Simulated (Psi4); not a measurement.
**C2H6BN (SMILES [BH3-]C#[N+]C) at MP3/cc-pVDZ**

Aim: the vertical ionisation energy of C2H6BN at MP3/cc-pVDZ, from 2 runs. 

Program for the calculation: Psi4 1.11.

1 further run of the same task is left out (set aside as unsound or not needed).

### 1 The system as given

The species is C2H6BN (10 atoms), meant as a singlet with charge 0. As SMILES, `[BH3-]C#[N+]C`. The shape is that of a PBE0-D4/def2-TZVP optimisation.

Bond lengths: B1–C2 1.535 Å, C2–N3 1.155 Å, N3–C4 1.407 Å, B1–H5 1.212 Å, B1–H6 1.212 Å, B1–H7 1.212 Å, C4–H8 1.091 Å, C4–H9 1.091 Å, C4–H10 1.091 Å. Some angles: B1–C2–N3 180.0°, C2–N3–C4 179.9°, C2–B1–H5 106.1°, C2–B1–H6 106.1°, C2–B1–H7 106.1°, N3–C4–H8 109.7°, N3–C4–H9 109.7°, N3–C4–H10 109.7°, H5–B1–H6 112.6°, H5–B1–H7 112.6°.

### 2 The energy at MP3/cc-pVDZ

Input file input.in:

```
memory 1.6 GB

molecule {
  0 1
  B     -1.081490     1.190110    -1.304370
  C     -0.280220     0.307620    -0.337860
  N      0.322890    -0.356720     0.389990
  C      1.058250    -1.164470     1.276290
  H     -1.406670     0.471340    -2.224980
  H     -2.032680     1.600560    -0.674520
  H     -0.331540     2.078420    -1.648510
  H      1.114260    -2.181710     0.886430
  H      2.067550    -0.765500     1.386090
  H      0.569650    -1.179670     2.251460
  symmetry c1
}

set basis cc-pVDZ
set puream true
set e_convergence 1e-09
set d_convergence 1e-08
set scf_type pk
set num_frozen_docc 4
set mp_type conv

e_tot, wfn = energy("mp3", return_wfn=True)
```

Started as:

```sh
$ psi4 -i input.in -o input.out -n 1
```

input.out:

```text
[...]
  Running in c1 symmetry.
[...]
  Nuclear repulsion =  101.530963560932832
[...]
  Multiplicity = 1
[...]
  Nalpha       = 15
  Nbeta        = 15
[...]
    Number of basis functions: 86
[...]
   @RHF iter   1:  -158.24560441527731   -8.75689e-01   3.56322e-03 ADIIS/DIIS
[...]
   @RHF iter  11:  -158.32638368831050   -1.62004e-12   4.33062e-09 DIIS
[...]
    Orbital Energies [Eh]
    ---------------------
    Doubly Occupied:
       1A    -15.652853     2A    -11.351952     3A    -11.336923
       4A     -7.517515     5A     -1.329889     6A     -1.071700
       7A     -0.812578     8A     -0.749669     9A     -0.677239
      10A     -0.677233    11A     -0.533338    12A     -0.533337
      13A     -0.509837    14A     -0.411060    15A     -0.411055
[...]
  @RHF Final Energy:  -158.32638368831050
   => Energetics <=
    Nuclear Repulsion Energy =            101.5309635609328325
    One-Electron Energy =                -412.5623375832997226
    Two-Electron Energy =                 152.7049903340563901
    Total Energy =                       -158.3263836883105000
[...]
 Multipole Moments:
 ------------------------------------------------------------------------------------
     Multipole            Electronic (a.u.)      Nuclear  (a.u.)        Total (a.u.)
 ------------------------------------------------------------------------------------
 L = 1.  Multiply by 2.5417464519 to convert [e a0] to [Debye]
 Dipole X            :          0.5716139            0.8484283            1.4200422
 Dipole Y            :         -0.6329702           -0.9295301           -1.5625003
 Dipole Z            :          0.6903936            1.0220473            1.7124409
 Magnitude           :                                                    2.7185255
[...]
	SCS-MP2 Total Energy (a.u.)        :  -158.85443613375850
	SOS-MP2 Total Energy (a.u.)        :  -158.85378003301389
[...]
	SOS-PI-MP2 Total Energy (a.u.)     :  -158.89434898260646
[...]
	MP2 Total Energy (a.u.)            :  -158.85574833524763
[...]
	SCS-MP3 Total Energy (a.u.)        :  -158.86262679233172
[...]
	MP3 Total Energy (a.u.)            :  -158.88851096954053
[...]
```

Run time: 8.1 s. Hardware: 1 thread of Intel Xeon Platinum 8375C at 2.90GHz (Ice Lake), shared host; peak memory 0.56 GiB.

### 3 The doublet cation at the same level

Input file run_ase.py:

```python
import numpy as np
from ase.calculators.psi4 import Psi4
from ase import Atoms

mol = Atoms(['B', 'C', 'N', 'C', 'H', 'H', 'H', 'H', 'H', 'H'], positions=[
    [-1.081490, 1.190110, -1.304370],
    [-0.280220, 0.307620, -0.337860],
    [0.322890, -0.356720, 0.389990],
    [1.058250, -1.164470, 1.276290],
    [-1.406670, 0.471340, -2.224980],
    [-2.032680, 1.600560, -0.674520],
    [-0.331540, 2.078420, -1.648510],
    [1.114260, -2.181710, 0.886430],
    [2.067550, -0.765500, 1.386090],
    [0.569650, -1.179670, 2.251460],
])
calc = Psi4(atoms=mol, method='mp3', basis='cc-pVDZ', memory='1600MB', num_threads=1, charge=1, multiplicity=2, label='c2h6bn', reference='uhf')
calc.psi4.set_options({'puream': True, 'e_convergence': 1e-09, 'd_convergence': 1e-08, 'scf_type': 'pk', 'num_frozen_docc': 4, 'maxiter': 100, 'mp_type': 'conv'})
mol.calc = calc

print(f'energy: {mol.get_potential_energy():.6f} eV')
```

Started as:

```sh
$ python run_ase.py
```

c2h6bn.dat:

```text
[...]
  Running in c1 symmetry.
[...]
  Nuclear repulsion =  101.530963560932832
[...]
  Multiplicity = 2
[...]
  Nalpha       = 15
  Nbeta        = 14
[...]
    Number of basis functions: 86
[...]
   @UHF iter   1:  -157.83666562191718   -4.66750e-01   3.62011e-03 DIIS/ADIIS
[...]
   @UHF iter  28:  -157.96579842031076   -6.05382e-12   7.87381e-09 DIIS
[...]
   @S^2 Observed:                8.350616518E-01
[...]
    Orbital Energies [Eh]
    ---------------------
    Alpha Occupied:
       1A    -15.892635     2A    -11.554473     3A    -11.490649
       4A     -7.830992     5A     -1.550640     6A     -1.253851
       7A     -1.084842     8A     -0.945343     9A     -0.870631
      10A     -0.859725    11A     -0.818083    12A     -0.812054
      13A     -0.737317    14A     -0.710544    15A     -0.677328
    Alpha Virtual:
      16A     -0.069883    17A     -0.059527    18A      0.007140
      19A      0.039987    20A      0.079351    21A      0.079638
      22A      0.088217    23A      0.111019    24A      0.111658
      25A      0.121719    26A      0.182859    27A      0.185613
[...]
  @UHF Final Energy:  -157.96579842031076
   => Energetics <=
    Nuclear Repulsion Energy =            101.5309635609328325
    One-Electron Energy =                -405.8712572992682794
    Two-Electron Energy =                 146.3744953180246853
    Total Energy =                       -157.9657984203107617
  UHF NO Occupations:
  HONO-2 :   13  A 1.9860941
  HONO-1 :   14  A 1.9748326
[...]
 Multipole Moments:
 ------------------------------------------------------------------------------------
     Multipole            Electronic (a.u.)      Nuclear  (a.u.)        Total (a.u.)
 ------------------------------------------------------------------------------------
 L = 1.  Multiply by 2.5417464519 to convert [e a0] to [Debye]
 Dipole X            :         -0.9459774            0.8484283           -0.0975491
 Dipole Y            :          1.3563444           -0.9295301            0.4268143
 Dipole Z            :         -0.9841387            1.0220473            0.0379086
 Magnitude           :                                                    0.4394580
[...]
	SCS-MP2 Total Energy (a.u.)        :  -158.46723841987338
	SOS-MP2 Total Energy (a.u.)        :  -158.46589722346158
[...]
	SOS-PI-MP2 Total Energy (a.u.)     :  -158.50436636216548
[...]
	MP2 Total Energy (a.u.)            :  -158.46992081269701
[...]
	SCS-MP3 Total Energy (a.u.)        :  -158.47510709758552
[...]
	MP3 Total Energy (a.u.)            :  -158.50139552354563
[...]
```

Standard output:

```text
energy: -4313.042659 eV
```

It took 14 s on 1 thread of Intel Xeon Platinum 8375C at 2.90GHz (Ice Lake), shared host; peak memory 0.65 GiB.

### 4 Results

At MP3/cc-pVDZ, 4 core orbitals frozen:

| quantity | value |
| --- | --- |
| singlet C2H6BN: total energy | -158.88851 Eh |
| singlet C2H6BN: HOMO energy (Hartree–Fock orbitals) | -11.19 eV |
| singlet C2H6BN: LUMO energy (Hartree–Fock orbitals) | 4.06 eV |
| singlet C2H6BN: HOMO–LUMO gap (Hartree–Fock orbitals) | 15.24 eV |
| singlet C2H6BN: correlation energy (4 core orbitals frozen) | -562.1 mEh |
| doublet cation: total energy | -158.50140 Eh |
| doublet cation: HOMO energy (Hartree–Fock orbitals) (highest over α and β) | -17.65 eV |
| doublet cation: LUMO energy (Hartree–Fock orbitals) (lowest over α and β) | -8.50 eV |
| doublet cation: correlation energy (4 core orbitals frozen) | -535.6 mEh |
| doublet cation: ⟨S²⟩ of the reference determinant | 0.835 |
| vertical ionisation energy (to the doublet cation) | 10.534 eV |

In words: The vertical ionisation energy comes to 10.53 eV (1016 kJ/mol).
